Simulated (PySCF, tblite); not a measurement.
**C4H10B2NP: geometry, infrared bands and NMR shifts**

Wanted: the infrared bands and NMR shifts of C4H10B2NP (`CC#CBPBNC`), by calculation.

The runs use tblite 0.8.0 and PySCF 2.14.0, with density-fitted response routines of our own; the level of theory stands in each step. All values are computed, except where a source is named. Atoms count from 0, in the outputs and in this text.

### 1 The starting structure

18 atoms, charge 0, multiplicity 1; geometry from: force field or distance geometry start.

Bonds of the start (Å): C0–C1 1.48, C1–C2 1.20, C2–B3 1.55, B3–P4 1.92, P4–B5 1.93, B5–N6 1.51, N6–C7 1.44, C0–H8 1.11, C0–H9 1.10, C0–H10 1.11, B3–H11 1.22, P4–H12 1.46, B5–H13 1.17, N6–H14 1.06, C7–H15 1.13, C7–H16 1.11, C7–H17 1.12.

### 2 Optimising the geometry with GFN2-xTB

Job settings and geometry (Å):

```
{"job": {"kind": "relax", "xc": "GFN2-xTB", "basis": "xTB"}, "charge": 0, "multiplicity": 1}
C      4.651500     0.612100    -0.474900
C      3.299900     0.083100    -0.179100
C      2.220700    -0.360600     0.099200
B      0.807900    -0.924400     0.419700
P     -0.325800    -1.358100    -1.061800
B     -2.091700    -0.598200    -0.910800
N     -2.468500     0.448500     0.104300
C     -3.851100     0.850100    -0.009600
H      5.423300    -0.182600    -0.430000
H      4.571400     1.092500    -1.465600
H      4.815100     1.423200     0.265800
H      0.713500    -1.649500     1.391400
H     -0.447400    -2.809000    -1.147900
H     -2.838500    -0.795900    -1.791000
H     -1.860200     1.304200    -0.022900
H     -4.445800     0.447100     0.863400
H     -4.245600     0.462500    -0.974600
H     -3.937500     1.961400     0.048000
```

Started as:

```console
OMP_NUM_THREADS=1 python probes_run.py task.json out
```

The driver reads the jobs from task.json and runs them one after another.

The log of the run:

```text
step      E/eV     max force
  0    -583.88084    2.801
  1    -584.11261    4.942
  2    -584.40785    2.013
  3    -584.58467    1.020
  4    -584.78306    1.363
  5    -584.88538    1.230
  6    -585.04558    1.098
  7    -585.13115    1.087
  8    -585.22756    0.768
  9    -585.27953    0.559
 10    -585.31949    0.383
 11    -585.33753    0.320
 12    -585.34896    0.291
 13    -585.35555    0.216
 14    -585.35920    0.299
 15    -585.36263    0.162
 16    -585.36676    0.219
 17    -585.37136    0.248
 18    -585.37581    0.193
 19    -585.37948    0.136
 20    -585.38223    0.123
 21    -585.38479    0.131
 22    -585.38762    0.154
 23    -585.39066    0.142
 24    -585.39361    0.136
 25    -585.39659    0.160
 26    -585.40000    0.162
 27    -585.40401    0.185
 28    -585.40793    0.169
 29    -585.41125    0.153
 30    -585.41464    0.130
 31    -585.41918    0.232
 32    -585.42512    0.291
 33    -585.43137    0.250
 34    -585.43654    0.146
 35    -585.44065    0.159
 36    -585.44476    0.140
 37    -585.44916    0.193
 38    -585.45356    0.182
 39    -585.45776    0.150
 40    -585.46146    0.146
 41    -585.46452    0.127
 42    -585.46727    0.151
 43    -585.47011    0.154
 44    -585.47371    0.198
 45    -585.47854    0.188
 46    -585.48600    0.183
 47    -585.48965    0.132
 48    -585.49434    0.167
 49    -585.49861    0.197
 50    -585.50397    0.181
 51    -585.50978    0.226
 52    -585.51546    0.291
 53    -585.52236    0.275
 54    -585.52938    0.245
 55    -585.54129    0.259
 56    -585.55592    0.261
 57    -585.57248    0.285
 58    -585.56864    0.677
 59    -585.59314    0.228
 60    -585.59990    0.204
 61    -585.60827    0.353
 62    -585.61158    0.303
 63    -585.61636    0.176
 64    -585.62101    0.140
 65    -585.62387    0.141
 66    -585.62844    0.190
 67    -585.63521    0.225
 68    -585.64452    0.247
 69    -585.65352    0.320
 70    -585.66387    0.281
 71    -585.67531    0.235
 72    -585.68709    0.212
 73    -585.70049    0.282
 74    -585.71218    0.322
 75    -585.72204    0.367
 76    -585.74095    0.396
 77    -585.76073    0.407
 78    -585.78256    0.496
 79    -585.79553    0.514
 80    -585.81032    0.593
 81    -585.81987    0.404
 82    -585.82835    0.396
 83    -585.83437    0.297
 84    -585.83773    0.333
 85    -585.84036    0.156
 86    -585.84220    0.103
 87    -585.84499    0.142
 88    -585.84716    0.212
 89    -585.84913    0.127
 90    -585.85091    0.232
 91    -585.85281    0.124
 92    -585.85527    0.125
 93    -585.85885    0.165
 94    -585.86291    0.121
 95    -585.86644    0.162
 96    -585.86856    0.145
 97    -585.87153    0.179
 98    -585.87323    0.087
 99    -585.87535    0.089
100    -585.87680    0.098
101    -585.87900    0.081
102    -585.88036    0.092
103    -585.88124    0.072
104    -585.88189    0.060
105    -585.88260    0.061
106    -585.88341    0.054
107    -585.88417    0.057
108    -585.88478    0.064
109    -585.88534    0.071
110    -585.88599    0.074
111    -585.88678    0.067
112    -585.88760    0.056
113    -585.88835    0.068
114    -585.88904    0.071
115    -585.88965    0.054
116    -585.89014    0.056
117    -585.89047    0.052
118    -585.89071    0.042
119    -585.89091    0.045
120    -585.89109    0.036
121    -585.89126    0.025
122    -585.89143    0.031
123    -585.89164    0.041
124    -585.89193    0.051
125    -585.89227    0.043
126    -585.89254    0.034
127    -585.89271    0.029
128    -585.89281    0.027
129    -585.89287    0.018
130    -585.89292    0.016
131    -585.89296    0.011
132    -585.89299    0.014
133    -585.89300    0.013
134    -585.89302    0.016
135    -585.89304    0.012
136    -585.89307    0.013
137    -585.89311    0.015
138    -585.89315    0.014
139    -585.89318    0.017
140    -585.89321    0.013
141    -585.89323    0.012
142    -585.89327    0.015
143    -585.89333    0.018
144    -585.89339    0.017
145    -585.89345    0.018
146    -585.89351    0.022
147    -585.89358    0.020
148    -585.89366    0.022
149    -585.89371    0.024
150    -585.89375    0.018
151    -585.89377    0.014
152    -585.89379    0.010
```

The steps of the relaxation: (not every step is listed)

| step | energy from step 0 (eV) | largest force (eV/Å) |
| --- | --- | --- |
| 0 | 0.0000 | 2.8010 |
| 1 | -0.2318 | 4.9419 |
| 2 | -0.5270 | 2.0128 |
| 3 | -0.7038 | 1.0204 |
| 4 | -0.9022 | 1.3630 |
| 5 | -1.0045 | 1.2296 |
| 6 | -1.1647 | 1.0982 |
| 7 | -1.2503 | 1.0866 |
| 8 | -1.3467 | 0.7678 |
| 21 | -1.5039 | 0.1310 |
| 34 | -1.5557 | 0.1460 |
| 47 | -1.6088 | 0.1318 |
| 60 | -1.7191 | 0.2042 |
| 73 | -1.8196 | 0.2824 |
| 86 | -1.9614 | 0.1032 |
| 99 | -1.9945 | 0.0886 |
| 112 | -2.0068 | 0.0559 |
| 125 | -2.0114 | 0.0426 |
| 138 | -2.0123 | 0.0136 |
| 147 | -2.0127 | 0.0204 |
| 148 | -2.0128 | 0.0223 |
| 149 | -2.0129 | 0.0242 |
| 150 | -2.0129 | 0.0181 |
| 151 | -2.0129 | 0.0137 |
| 152 | -2.0129 | 0.0095 |

Distances of close pairs at the start and the end, largest changes first:

| bond | before (Å) | after (Å) | change (Å) |
| --- | --- | --- | --- |
| B5–N6 | 1.506 | 1.380 | -0.126 |
| B3–P4 | 1.915 | 1.836 | -0.080 |
| P4–H12 | 1.459 | 1.380 | -0.079 |
| P4–B5 | 1.928 | 1.877 | -0.052 |
| C2–B3 | 1.555 | 1.503 | -0.051 |
| N6–H14 | 1.058 | 1.013 | -0.045 |
| B3–H11 | 1.216 | 1.174 | -0.043 |
| C7–H15 | 1.131 | 1.094 | -0.037 |

The next job starts from the end point, and lists it.

### 3 Vibrational analysis with GFN2-xTB

Job settings and geometry (Å):

```
{"job": {"kind": "ir", "xc": "GFN2-xTB", "basis": "xTB"}, "charge": 0, "multiplicity": 1}
C      2.834717     1.355512     0.066139
C      2.141740     0.097835    -0.111468
C      1.566513    -0.956600    -0.255459
B      0.842539    -2.264936    -0.410247
P     -0.769801    -2.310484    -1.286295
B     -1.903468    -0.946530    -0.672496
N     -1.393983     0.329710    -0.547223
C     -2.088020     1.530536    -0.148846
H      3.904538     1.185001     0.189337
H      2.675692     2.000964    -0.798679
H      2.456926     1.862828     0.954927
H      1.355105    -3.260971    -0.060491
H     -1.369865    -3.487382    -0.887530
H     -3.035141    -1.156799    -0.454003
H     -0.409575     0.492523    -0.721730
H     -1.645090     1.951565     0.758404
H     -3.132330     1.296578     0.046840
H     -2.039256     2.286967    -0.937593
```

The log of the run:

```text
mode    cm-1     km/mol
  1     -16.0      0.12
  2      48.3      0.10
  3      61.8      0.51
  4      96.8      1.34
  5     109.5      2.87
  6     156.5      0.54
  7     184.9      1.06
  8     202.4      7.71
  9     236.9      3.16
 10     273.5      1.29
 11     344.9      6.55
 12     360.0      0.46
 13     368.4      5.57
 14     561.3     36.61
 15     637.3    118.23
 16     660.4    108.41
 17     674.3     11.97
 18     708.5     23.98
 19     789.5      2.47
 20     822.4     19.80
 21     869.5      1.17
 22     976.1     18.47
 23     998.0    130.10
 24    1011.0      5.91
 25    1029.7      5.29
 26    1058.7     44.02
 27    1109.3      1.61
 28    1117.0     70.23
 29    1210.2     23.54
 30    1292.6     23.72
 31    1387.4      3.26
 32    1410.7     23.40
 33    1454.2      1.93
 34    1458.4      4.93
 35    1462.5    145.54
 36    1480.6      5.91
 37    1501.5     54.49
 38    2298.9    144.17
 39    2347.9    143.65
 40    2600.2    141.06
 41    2618.7    138.03
 42    2938.4     42.87
 43    2960.5     59.33
 44    2988.9     26.21
 45    2992.1     22.60
 46    3002.1     41.80
 47    3035.3     23.09
 48    3387.8      3.56
```

The strongest bands and the atoms that carry them (share of the mass-weighted mode):

| cm⁻¹ | km/mol | atoms |
| --- | --- | --- |
| 637 | 118.2 | H14 38 %, B5 19 %, H13 17 %, N6 15 % |
| 660 | 108.4 | H11 47 %, B3 27 % |
| 998 | 130.1 | H11 49 %, B3 19 % |
| 1462 | 145.5 | N6 31 %, B5 17 %, H15 16 %, H17 15 % |
| 2299 | 144.2 | C1 52 %, C2 46 % |
| 2348 | 143.7 | H12 97 % |
| 2600 | 141.1 | H11 92 % |
| 2619 | 138.0 | H13 92 % |

### 4 Shielding tensors: PBE0/pcSseg-1

The job, as its differences from that of step 3:

```diff
@@ -1,2 +1,2 @@
-{"job": {"kind": "ir", "xc": "GFN2-xTB", "basis": "xTB"}, "charge": 0, "multiplicity": 1}
+{"job": {"kind": "nmr", "xc": "PBE0", "basis": "pcSseg-1"}, "charge": 0, "multiplicity": 1}
 C      2.834717     1.355512     0.066139
```

Method: GIAO PBE0/pcSseg-1 NMR shielding, non-relativistic, gas phase.

The log of the run:

```text
coarse grid: 15408 points
cycle   1  E = -603.6336104977  dE =  8.683e-01  |g| = 4.398e-01  |ddm| = 3.973e+00
cycle   2  E = -603.6038471397  dE =  2.976e-02  |g| = 5.613e-01  |ddm| = 1.061e+00
cycle   3  E = -603.6798315672  dE = -7.598e-02  |g| = 1.879e-01  |ddm| = 6.463e-01
cycle   4  E = -603.6883338527  dE = -8.502e-03  |g| = 4.426e-02  |ddm| = 1.582e-01
cycle   5  E = -603.6887858326  dE = -4.520e-04  |g| = 1.995e-02  |ddm| = 7.041e-02
cycle   6  E = -603.6888830175  dE = -9.718e-05  |g| = 4.162e-03  |ddm| = 1.801e-02
cycle   7  E = -603.6888871172  dE = -4.100e-06  |g| = 1.012e-03  |ddm| = 6.176e-03
final grid: 143888 points
cycle   8  E = -603.7333870548  dE = -4.379e-05  |g| = 8.365e-03  |ddm| = 3.701e-02
cycle   9  E = -603.7333768186  dE =  1.024e-05  |g| = 1.033e-02  |ddm| = 1.990e-02
cycle  10  E = -603.7334053814  dE = -2.856e-05  |g| = 2.070e-03  |ddm| = 1.221e-02
cycle  11  E = -603.7334064002  dE = -1.019e-06  |g| = 5.107e-04  |ddm| = 1.728e-03
cycle  12  E = -603.7334064587  dE = -5.855e-08  |g| = 2.197e-04  |ddm| = 6.275e-04
cycle  13  E = -603.7334064700  dE = -1.134e-08  |g| = 4.103e-05  |ddm| = 1.755e-04
cycle  14  E = -603.7334064705  dE = -4.977e-10  |g| = 1.297e-05  |ddm| = 7.442e-05
converged SCF energy = -603.7334064705

GIAO shielding tensors (ppm)
atom      isotropic    diamagn.    paramagn.     s11        s22        s33       span
  0 C      179.109     251.618     -72.508    172.339    173.223    191.766     19.426
  1 C       41.652     276.227    -234.574    -11.545      2.085    134.417    145.962
  2 C       88.198     256.545    -168.347     -8.229     -0.709    273.533    281.762
  3 B       37.980     196.660    -158.680    -54.999     31.645    137.296    192.295
  4 P      409.020     972.020    -563.001    189.992    486.824    550.244    360.251
  5 B       64.344     199.278    -134.933     26.216     54.650    112.166     85.950
  6 N      134.178     327.584    -193.407     24.528    155.631    222.374    197.845
  7 C      147.285     243.953     -96.669    127.174    129.099    185.582     58.408
  8 H       29.164      24.771       4.393     24.084     27.215     36.192     12.108
  9 H       29.274      30.227      -0.953     24.715     28.007     35.098     10.383
 10 H       29.272      31.623      -2.352     24.833     27.778     35.205     10.373
 11 H       24.444      29.291      -4.847     20.356     25.054     27.922      7.566
 12 H       28.220      31.424      -3.204     24.093     26.413     34.155     10.062
 13 H       26.473      31.586      -5.113     25.191     25.673     28.556      3.365
 14 H       25.821      40.206     -14.385     16.944     27.504     33.015     16.071
 15 H       28.521      31.093      -2.572     23.815     27.179     34.569     10.754
 16 H       28.542      28.805      -0.263     25.186     27.283     33.156      7.970
 17 H       28.475      28.653      -0.178     24.212     26.413     34.799     10.587
```

Wall time 77 s (1 thread of Arm Neoverse N1, shared host); peak memory 0.85 GiB.

Shifts follow as δ = σ(reference) − σ, with reference shieldings (ppm) from runs at the same level and on the same kind of geometry: ¹H TMS 31.72, ¹³C TMS 186.9, ¹⁵N NH3 267.7, ³¹P H3PO4 318.4, ¹¹B BF3·OEt2 100.1. The references are single molecules in the gas phase, so shifts against H2O, NH3, PH3, H3PO4 or CFCl3 are not on the usual liquid scales and can be off by tens of ppm. Atoms listed in one row are averaged.

| atoms | environment | σ (ppm) | δ (ppm) | δ scaled to CDCl3 |
| --- | --- | --- | --- | --- |
| C1 | alkyne carbon | 41.7 | 145.3 | 139.9 |
| C2 | alkyne carbon | 88.2 | 98.7 | 94.4 |
| C7 | methyl carbon bonded to N | 147.3 | 39.6 | 36.8 |
| C0 | propargylic methyl carbon | 179.1 | 7.8 | 5.7 |
| H11 | hydrogen on a boron bonded to C, P | 24.44 | 7.27 | – |
| H14 | hydrogen on a nitrogen bonded to C, B | 25.82 | 5.90 | – |
| H13 | hydrogen on a boron bonded to N, P | 26.47 | 5.24 | – |
| H12 | hydrogen on a phosphorus bonded to 2 B | 28.22 | 3.50 | – |
| H15, H16, H17 | hydrogen on a methyl carbon bonded to N | 28.51 | 3.20 | 3.13 |
| H8, H9, H10 | hydrogen on a propargylic methyl carbon | 29.24 | 2.48 | 2.44 |
| B3 | boron bonded to C, P, H | 38.0 | 62.1 | – |
| B5 | boron bonded to N, P, H | 64.3 | 35.7 | – |
| P4 | phosphorus bonded to 2 B, H | 409.0 | -90.6 | – |
| N6 | nitrogen bonded to C, B, H | 134.2 | 133.6 | – |

The scaled column applies a straight-line fit of computed shieldings to shifts measured in CDCl3 (root-mean-square error 0.16 ppm for H, 1.9 ppm for C).

The run also stored atomic charges by several schemes (e):

| atoms | Mulliken | IAO | Hirshfeld | ESP fit |
| --- | --- | --- | --- | --- |
| C0 | -0.16 | -0.44 | -0.09 | -0.52 |
| C1 | -0.25 | -0.01 | -0.01 | 0.23 |
| C2 | -0.25 | -0.16 | -0.13 | -0.43 |
| B3 | 0.14 | -0.15 | 0.06 | 0.25 |
| P4 | -0.22 | 0.22 | 0.01 | -0.33 |
| B5 | 0.16 | -0.10 | 0.07 | 0.14 |
| N6 | -0.52 | -0.35 | -0.16 | -0.29 |
| C7 | -0.09 | -0.30 | -0.06 | -0.32 |

Mayer bond orders: C0–C1 1.18, C1–C2 2.52, C2–B3 1.14, B3–P4 1.19, P4–B5 1.01, B5–N6 1.39, N6–C7 0.97.

The fields below are evaluated on a grid from the run's orbitals.

Frontier orbitals at PBE0/pcSseg-1, with the share of their density that lies nearest to each atom:

| orbital | energy (eV) | lies on |
| --- | --- | --- |
| HOMO | -6.59 | P4 48 %; N6 13 %; B3 10 % |
| LUMO | -1.63 | B3 40 %; C1 19 %; P4 10 % |

ELF in a plane through or near 11 of the atoms.

Ten even steps from '0' (0.00) to '9' (1.00):
```
0000000000000000000000000000
0000000000000000000000000000
0000000000000000000000000000
0000000000000000000000000000
0000000000000000110000000000
0000000000000024545892000000
0000000110000036229994000000
0000002562000003746860000000
0000444563000266562000000000
0007999147660177884899920000
0007999681385002525999950000
0000540266835501785689710000
0000000268648857676100000000
0000000135587549446410000000
0000000000037356499991000000
0000000000079971189991000000
0000000000189960015610000000
0000000000015510000000000000
0000000000000000000000000000
0000000000000000000000000000
```
The map spans 13.4 Å across and 12.1 Å up, centred on the molecule. Atoms in the plane (x, y in Å): C0 (-3.1, 0.5), C1 (-2.1, -0.5), C2 (-1.2, -1.4), B3 (-0.2, -2.4), B5 (2.1, -0.4), N6 (1.3, 0.7), C7 (1.6, 2.1), H8 (-4.1, 0.1), H12 (2.3, -3.0), H13 (3.2, -0.2), H16 (2.6, 2.2).

log10 of the density (e/Å³) in the same plane.

Ten even steps from ' ' (-4.0) to '@' (1.2):
```
                                                        
                                                        
                                                        
                          ..::::::::::....              
                        ..::====++++====--::            
          ..::::::....  ::--++**####**++++--..          
        ::--======----::::--++##@@@@%%##**==::          
      ::--==++****++==----==++**%%%%##**++--::..        
    ..--++**##%%##**++====++**##%%##**++====--::        
    ::==**##%%@@%%##****++++**##%%%%######++==--..      
    ::==**########%%%%##**++++**####@@##%%**++--..      
    ..::====++++**%%%%%%##**++++**####****++==::..      
        ::::--==++####@@%%##****####**++++----::        
          ..::--==++**####@@##########**==--::..        
              ::--====**######****####**++--::          
                ..--==++####**++++******++--..          
                  ::--==++++====--======--..            
                  ..::::------::::::::::..              
                      ........                          
                                                        
```
The map spans 13.4 Å across and 12.1 Å up, centred on the molecule. Atoms in the plane (x, y in Å): C0 (-3.1, 0.5), C1 (-2.1, -0.5), C2 (-1.2, -1.4), B3 (-0.2, -2.4), B5 (2.1, -0.4), N6 (1.3, 0.7), C7 (1.6, 2.1), H8 (-4.1, 0.1), H12 (2.3, -3.0), H13 (3.2, -0.2), H16 (2.6, 2.2).

On the surface of density 0.002 e/bohr³ the electrostatic potential runs from -0.93 V near P4 to 1.19 V near H14.

### 5 Summary of results

```
                                                              quantity                                   value
                             strongest single infrared mode (GFN2-xTB)                   1462 cm⁻¹, 146 km/mol
                                          zero-point energy (GFN2-xTB)                           84.8 kcal/mol
                                ¹³C shifts against TMS (PBE0/pcSseg-1)              145.3, 98.7, 39.6, 7.8 ppm
¹H shifts against TMS (PBE0/pcSseg-1, means over atoms taken as alike)  7.27, 5.90, 5.24, 3.50, 3.20, 2.48 ppm
                           ¹¹B shifts against BF3·OEt2 (PBE0/pcSseg-1)                          62.1, 35.7 ppm
                              ³¹P shifts against H3PO4 (PBE0/pcSseg-1)                               -90.6 ppm
                                ¹⁵N shifts against NH3 (PBE0/pcSseg-1)                               133.6 ppm
                                 surface potential, least and greatest                      -0.93 V and 1.19 V
```

What this shows: Over 152 steps the energy fell by 2.013 eV; of the close pairs, B5–N6 changed most, 1.506 to 1.380 Å. The lowest mode is slightly imaginary (16i cm⁻¹), a soft motion within the noise of the Hessian, so the minimum is not strictly shown. The strongest single mode, at 1462 cm⁻¹, has its largest shares on N6, B5, H15 and H17 (the list is cut at 4 atoms). GFN2-xTB is a fitted tight-binding method: band positions and strengths are rough. Its intensities can rank the bands wrongly. At PBE0/pcSseg-1: The largest span, 360 ppm, is at P4, where the paramagnetic term is -563 ppm. By nearest atom (PBE0/pcSseg-1), the HOMO sits on P4 48 %; N6 13 % and the LUMO on B3 40 %; C1 19 %.
